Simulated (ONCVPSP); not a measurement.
# Fluorine: generating and testing an ONCV potential

Do these settings give a usable potential? It is generated, then checked for transferability, scattering, ghosts and hardness.

Method: ONCVPSP 4.0.1, LDA (Perdew-Wang 92), scalar-relativistic.

## (1) The atom and the settings

The settings as typed:

```
element                 : fluorine (F, Z = 9)
type                    : optimised norm-conserving Vanderbilt (ONCV)
frozen core             : [He]
valence charge          : 7
reference configuration : 2s2 2p5
partial waves           : 2s: rc 0.60 bohr, ncon 5, nbas 9, qcut 11.3 1/bohr, 3 projectors, debl 1.4 Ha; 2p: rc 1.70 bohr, ncon 3, nbas 7, qcut 7.3 1/bohr, 2 projectors, debl 1.8 Ha
local potential         : polynomial inside 0.45 bohr (lpopt 1, dvloc0 0 Ha)
core correction         : Teter function, parameters optimised by the program
```

The outer shells as boxes (Hund's rule for the drawing; the calculation is spin-unpolarised):

```
[He] core
2s [↑↓]
2p [↑↓][↑↓][↑ ]
```

## (2) Generating the potential

Contents of F.dat:

```
# ATOM AND REFERENCE CONFIGURATION
# atsym  z   nc   nv     iexc    psfile
  F 9.00    1    2  -001012      upf
#
#   n    l    f
    1    0    2.00
    2    0    2.00
    2    1    5.00
#
# PSEUDOPOTENTIAL AND OPTIMIZATION
# lmax
    1
#
#   l,   rc,      ep,       ncon, nbas, qcut
    0    0.60    0.00    5    9   11.30
    1    1.70    0.00    3    7    7.30
#
# LOCAL POTENTIAL
# lloc, lpopt,  rc(5),   dvloc0
    4    1    0.45    0.00
#
# VANDERBILT-KLEINMAN-BYLANDER PROJECTORs
# l, nproj, debl
    0    3    1.40
    1    2    1.80
#
# MODEL CORE CHARGE
# icmod, fcfact, rcfact
    4    0.30    0.00
#
# LOG DERIVATIVE ANALYSIS
# epsh1, epsh2, depsh
   -3.00    5.00    0.02
#
# OUTPUT GRID
# rlmax, drl
    6.00    0.01
#
# TEST CONFIGURATIONS
# ncnf
    4
# nvcnf
#   n    l    f
    2
    2    0    2.00
    2    1    4.00
#
    2
    2    0    2.00
    2    1    3.00
#
    2
    2    0    2.00
    2    1    2.00
#
    2
    2    0    1.00
    2    1    5.00
#
```

Launch:

```sh
oncvpsp.x < F.dat > F.out
```

What the program wrote to F.out (without the consistency checks and plot data):

```text
ONCVPSP  (Optimized Norm-Conservinng Vanderbilt PSeudopotential)
scalar-relativistic version 4.0.1

#   n    l    f        energy (Ha)
    1    0    2.00    -2.4215805E+01
    2    0    2.00    -1.0895829E+00
    2    1    5.00    -4.1509348E-01

Reference configufation results
  iterations    19
  all-electron total energy (Ha)   -9.91888721D+01

Begin loop to  construct optimized pseudo wave functions
and semi-local pseudopoentials for all angular momenta

   Wellstate for l =  0  n =  3
     eigenvalue =   0.3104
     asymptotic potential =   0.8104
     half-point radius =  4.2409

   Wellstate for l =  0  n =  4
     eigenvalue =   1.7104
     asymptotic potential =   2.2104
     half-point radius =  3.4809

Calculating optimized projector #   1

 for l=   0

    Fraction of norm inside rc  0.172969
    Optimizing pswf for qcut=  11.32 a_B^-1,  ecut=  64.08 Ha
    Residual kinetic energy error=  1.26D-03 Ha

    Energy error per electron        Cutoff
         Ha          eV             Ha
         0.01000     0.27211       38.23
         0.00100     0.02721      135.64
         0.00010     0.00272      572.61
         0.00001     0.00027      660.32

Calculating optimized projector #   2

 for l=   0

    Fraction of norm inside rc  0.023689
    Optimizing pswf for qcut=  11.32 a_B^-1,  ecut=  64.08 Ha
    Residual kinetic energy error=  3.31D-04 Ha

    Energy error per electron        Cutoff
         Ha          eV             Ha
         0.01000     0.27211       26.65
         0.00100     0.02721       50.71
         0.00010     0.00272      189.90
         0.00001     0.00027      768.31

Calculating optimized projector #   3

 for l=   0

    Fraction of norm inside rc  0.026221
    Optimizing pswf for qcut=  11.32 a_B^-1,  ecut=  64.08 Ha
    Residual kinetic energy error=  1.48D-03 Ha

    Energy error per electron        Cutoff
         Ha          eV             Ha
         0.01000     0.27211       36.53
         0.00100     0.02721       71.77
         0.00010     0.00272      629.51
         0.00001     0.00027      787.89

   Wellstate for l =  1  n =  4
     eigenvalue =   1.3849
     asymptotic potential =   1.8849
     half-point radius =  4.2223

Calculating optimized projector #   1

 for l=   1

    Fraction of norm inside rc  0.847784
    Optimizing pswf for qcut=   7.31 a_B^-1,  ecut=  26.71 Ha
    Residual kinetic energy error=  1.41D-05 Ha

    Energy error per electron        Cutoff
         Ha          eV             Ha
         0.01000     0.27211       17.04
         0.00100     0.02721       21.04
         0.00010     0.00272       24.01
         0.00001     0.00027       30.62

Calculating optimized projector #   2

 for l=   1

    Fraction of norm inside rc  0.116070
    Optimizing pswf for qcut=   7.31 a_B^-1,  ecut=  26.71 Ha
    Residual kinetic energy error=  5.88D-05 Ha

    Energy error per electron        Cutoff
         Ha          eV             Ha
         0.01000     0.27211       17.25
         0.00100     0.02721       21.93
         0.00010     0.00272       26.19
         0.00001     0.00027       58.84

Construct Vanderbilt / Kleinmman-Bylander projectors

B matrix Hermiticity error, ll=   0
   1   2    5.9376E-05
   1   3   -1.3248E-04
   2   3    2.5918E-05

  Orthonormal projector coefficients -7.6182E+02 -1.0780E+02  1.3810E+01

B matrix Hermiticity error, ll=   1
   1   2   -7.5862E-05

  Orthonormal projector coefficients -6.6643E+00 -1.7549E+00

Model core correction analysis
  based on d2Exc/dn_idn_j

d2excae - all-electron derivatives

   -5.259464D-02   -4.621382D-02
   -4.621484D-02   -4.506321D-02

d2excps - pseudofunction derivatives with no core correction

   -5.417309D-02   -4.848143D-02
   -4.848236D-02   -4.519946D-02

rms 2nd derivative error    1.788419E-03

rmatch, rhocmatch    0.3563   11.7342

Coarse scan for minimum error
  matrix elements: rms 2nd-derivative errors (mHa)
  column index : amplitude prefactor to rhocmatch
  row index : scale prefactor to rmatch

         1.500  2.000  2.500  3.000  3.500  4.000  4.500  5.000  5.500  6.000

  1.0    1.578  1.535  1.498  1.465  1.435  1.409  1.384  1.361  1.340  1.320
  1.1    1.502  1.443  1.393  1.348  1.308  1.272  1.239  1.209  1.182  1.156
  1.2    1.411  1.334  1.268  1.211  1.161  1.116  1.077  1.042  1.010  0.983
  1.3    1.304  1.208  1.127  1.060  1.004  0.957  0.919  0.889  0.865  0.848
  1.4    1.184  1.071  0.983  0.916  0.869  0.839  0.824  0.822  0.831  0.849
  1.5    1.056  0.936  0.860  0.822  0.817  0.838  0.879  0.934  0.997  1.066
  1.6    0.932  0.834  0.810  0.845  0.920  1.017  1.127  1.241  1.357  1.472
  1.7    0.834  0.810  0.889  1.027  1.189  1.359  1.529  1.695  1.857  2.012
  1.8    0.800  0.906  1.110  1.345  1.583  1.816  2.041  2.255  2.460  2.655
  1.9    0.865  1.125  1.442  1.762  2.070  2.362  2.638  2.900  3.148  3.384

Nelder-Mead iteration
 converged in  34 steps
amplitude prefactor, scale prefactor
    0.4236    2.5279

Optimized Teter model core charge

d2excps - pseudofunction derivatives with core correction

   -5.206935D-02   -4.700519D-02
   -4.700580D-02   -4.410365D-02

rms 2nd derivative error    7.823964E-04

Pseudoatom total energy  -23.227516

Diagnostic tests using Vanderbilt-Kleinman-Bylander pseudopotentials
  1 or more projectors used as specified by nproj input data

   l    rcore       rmatch      e in        delta e   norm test  slope test

   0   0.6031116   0.6214234  -1.0895829  -0.0000286   1.0000568   1.0000581
   0   0.6031116   0.6214234   0.3104171  -0.0000091   1.0003279   1.0003279
   0   0.6031116   0.6214234   1.7104171   0.0000171   1.0003740   1.0003740

   1   1.7078368   1.7596904  -0.4150935  -0.0000290   1.0000135   0.9999787
   1   1.7078368   1.7596904   1.3849065  -0.0000736   1.0001286   1.0001286

 Testing for bound ghosts
   n   l    E NL Schr. Eq   E Basis Diag.   E Cutoff

       0                      -27.270136   1223.14  WARNING - GHOST(-)
   1   0       -1.089612       -0.817889   1223.14

   2   1       -0.415122       -0.414520     76.29

 Testing for highly-localized positive-energy ghosts
       l    <radius>/rc     E Basis Diag.   E Cutoff

       0        0.412698       18.360907   1223.14  WARNING - GHOST(+)

Test configuration 0

   n   l     f        eae           eps        diff
   1   0  2.0000  -24.21580463
   2   0  2.0000   -1.08958287   -1.08961151   -2.86D-05
   2   1  5.0000   -0.41509348   -0.41512244   -2.90D-05

    Total energies and differences
      AE_ref= -9.91888721D+01  AE_tst= -9.91888721D+01  dif=  0.00D+00
      PS_ref= -2.32275158D+01  PS_tst= -2.32275158D+01  dif=  1.42D-14
      PSP excitation error= -1.42D-14

Test configuration 1

   n   l     f        eae           eps        diff
   1   0  2.0000  -24.97733168
   2   0  2.0000   -1.73003278   -1.72772456    2.31D-03
   2   1  4.0000   -1.04586209   -1.03338609    1.25D-02

    Total energies and differences
      AE_ref= -9.91888721D+01  AE_tst= -9.84701333D+01  dif=  7.19D-01
      PS_ref= -2.32275158D+01  PS_tst= -2.25134827D+01  dif=  7.14D-01
      PSP excitation error=  4.71D-03

Test configuration 2

   n   l     f        eae           eps        diff
   1   0  2.0000  -25.93603064
   2   0  2.0000   -2.48476370   -2.46816473    1.66D-02
   2   1  3.0000   -1.80514109   -1.75740555    4.77D-02

    Total energies and differences
      AE_ref= -9.91888721D+01  AE_tst= -9.70546157D+01  dif=  2.13D+00
      PS_ref= -2.32275158D+01  PS_tst= -2.11257064D+01  dif=  2.10D+00
      PSP excitation error=  3.24D-02

Test configuration 3

   n   l     f        eae           eps        diff
   1   0  2.0000  -27.07676834
   2   0  2.0000   -3.33555757   -3.28688080    4.87D-02
   2   1  2.0000   -2.67718527   -2.56276980    1.14D-01

    Total energies and differences
      AE_ref= -9.91888721D+01  AE_tst= -9.48224572D+01  dif=  4.37D+00
      PS_ref= -2.32275158D+01  PS_tst= -1.89716325D+01  dif=  4.26D+00
      PSP excitation error=  1.11D-01

Test configuration 4

   n   l     f        eae           eps        diff
   1   0  2.0000  -24.97478519
   2   0  1.0000   -1.73649635   -1.74734067   -1.08D-02
   2   1  5.0000   -1.04943645   -1.05111959   -1.68D-03

    Total energies and differences
      AE_ref= -9.91888721D+01  AE_tst= -9.77845125D+01  dif=  1.40D+00
      PS_ref= -2.32275158D+01  PS_tst= -2.18181939D+01  dif=  1.41D+00
      PSP excitation error= -4.96D-03
```

Run time: 3.5 s. Hardware: 1 thread, shared host.

Partial waves on a coarse radial grid (AE all-electron, PS pseudo):

```
r (bohr)   2p AE   2p PS    2s AE   2s PS
   0.085  0.1071  0.0286  -0.4506  0.0857
   0.170  0.3043  0.1104  -0.2886  0.1917
   0.255  0.4980  0.2350   0.0432  0.3311
   0.340  0.6559  0.3869   0.3712  0.4961
   0.425  0.7709  0.5478   0.6352  0.6647
   0.510  0.8460  0.6999   0.8231  0.8244
   0.595  0.8879  0.8279   0.9412  0.9412
   0.680  0.9036  0.9216   1.0026  1.0026
   0.765  0.8998  0.9761   1.0206  1.0206
   0.850  0.8821  0.9924   1.0075  1.0075
   0.935  0.8547  0.9758   0.9730  0.9729
   1.020  0.8209  0.9343   0.9245  0.9244
   1.105  0.7832  0.8771   0.8677  0.8676
   1.190  0.7435  0.8128   0.8067  0.8067
   1.275  0.7029  0.7482   0.7444  0.7444
   1.360  0.6623  0.6879   0.6828  0.6828
   1.445  0.6226  0.6343   0.6233  0.6233
   1.530  0.5840  0.5878   0.5667  0.5667
   1.615  0.5468  0.5474   0.5136  0.5135
   1.700  0.5113  0.5113   0.4641  0.4640
   1.785  0.4775  0.4775   0.4183  0.4183
   1.870  0.4455  0.4455   0.3763  0.3763
   1.955  0.4153  0.4153   0.3380  0.3379
   2.040  0.3868  0.3868   0.3030  0.3030
   2.125  0.3601  0.3601   0.2713  0.2713
   2.210  0.3350  0.3350   0.2426  0.2426
```

Densities times 4π (e/bohr³); a dash where the program caps the true core:

```
r (bohr)  pseudo valence  true core  model core
   0.085           2.594          –       4.832
   0.255           7.617      63.52        3.85
   0.425            13.2      3.813       2.419
   0.595           14.69     0.2451        1.17
   0.765            11.7    0.01657      0.4165
   0.935           7.612   0.001159     0.09943
   1.105           4.384  8.398e-05     0.01276
   1.275           2.404  6.247e-06   0.0003312
   1.445           1.336  4.968e-07   8.496e-05
   1.615          0.7769          0   5.267e-05
   1.785          0.4677          0    2.84e-07
   1.955          0.2854          0   4.659e-06
   2.125          0.1762          0    1.44e-06
```

## (3) The configuration tests of the same run

Excitation and ionisation energies from 2s2 2p5, with the error of the potential.

| valence configuration | charge | ΔE all-electron (eV) | error AE − PS (meV) |
| --- | --- | --- | --- |
| 2s2 2p4 | +1 | 19.558 | +128 |
| 2s2 2p3 | +2 | 58.075 | +882 |
| 2s2 2p2 | +3 | 118.829 | +3020 |
| 2s1 2p5 | +1 | 38.215 | -135 |

## (4) Does it scatter like the atom?

Taken from the files of the generation run. The phase is arctan(r·R′/R) of the radial function R, unwrapped, with energies in Ha. A pole is an energy at which the radial function vanishes at the test radius. The pseudo phase is shifted by a multiple of π to meet the all-electron one at the reference energy. Levels narrower than the energy grid can be missing from the poles. The last column is the largest difference on the grid between −0.5 and +0.5 Ha.

| channel | radius (bohr) | reference (Ha) | poles AE | poles PS | window around the reference with phases within 0.05 rad (Ha) | largest difference near zero (rad) |
| --- | --- | --- | --- | --- | --- | --- |
| s | 0.61 | -1.09 | none | none | the whole range | 0.000 |
| p | 1.73 | -0.42 | -0.05 | -0.05, 4.63 | below 4.9 | 0.001 |

Phases (rad) along the scan:

```
E (Ha)    p AE    p PS    s AE    s PS
 -2.98   1.248   1.247   0.007   0.007
 -2.54   1.207   1.206  -0.087  -0.087
 -2.10   1.145   1.144  -0.183  -0.183
 -1.66   1.040   1.037  -0.278  -0.278
 -1.22   0.800   0.797  -0.370  -0.370
 -0.78  -0.077  -0.080  -0.459  -0.459
 -0.34  -1.291  -1.291  -0.543  -0.543
  0.10  -1.663  -1.663  -0.622  -0.622
  0.54  -1.882  -1.883  -0.695  -0.695
  0.98  -2.152  -2.153  -0.763  -0.763
  1.42  -2.685  -2.685  -0.825  -0.825
  1.86  -3.566  -3.570  -0.881  -0.881
  2.30  -4.114  -4.122  -0.932  -0.932
  2.74  -4.354  -4.365  -0.980  -0.980
  3.18  -4.482  -4.495  -1.022  -1.022
  3.62  -4.561  -4.579  -1.062  -1.062
  4.06  -4.619  -4.642  -1.098  -1.098
  4.50  -4.663  -4.697  -1.131  -1.131
  4.94  -4.702  -4.752  -1.161  -1.161
```

## (5) Convergence and ghost test

Read off the output, the cutoffs (Ha) at which the residual kinetic energy of the hardest occupied pseudo-wave falls to 1 and 0.1 mHa per electron: 136 Ha and 573 Ha.

The program's own ghost test: GHOST(-) flagged for s at -742.1 eV; GHOST(+) flagged for s at 499.6 eV.

Cutoff (Ha) at which the first wave of each channel reaches a given error (Ha per electron):

```
  error      s     p
1.0e-02   38.2  17.0
3.2e-03   47.1  19.1
1.0e-03  135.6  21.0
3.2e-04  485.4  22.5
1.0e-04  572.6  24.0
3.2e-05  621.9  26.1
1.0e-05  660.3  30.6
```

## (6) Results

```
                                                quantity                   value
  cutoffs for 1 and 0.1 mHa per electron, occupied waves       136 Ha and 573 Ha
                                            bound ghosts         s at -742.06 eV
                                          GHOST(+) flags             s at 500 eV
                            largest test error (AE − PS)  +3020 meV, for 2s2 2p2
largest phase difference near zero energy, channels read               0.001 rad
 rms error of d²Exc/dn², without and with the model core       1.79 and 0.78 mHa
```

It has a bound ghost (s), a state that the atom doesn't have, and that rules the file out. The worst unpolarised test, 2s2 2p2, is off by 3020 meV on 118.8 eV; by total energies transferability rates as poor. That test lies far up in energy; among those under 40 eV, nearer to bonding, the largest error is 135 meV. The potential is very hard: the looser tolerance needs 136 Ha. The tighter tolerance needs 573 Ha, and converged work needs a cutoff nearer that. At the looser tolerance the 2s wave is the slowest; 2p needs 21 Ha. Near zero energy the phases of the channels with partial waves agree within 0.001 rad. The program also flags highly localised states, GHOST(+) (s).
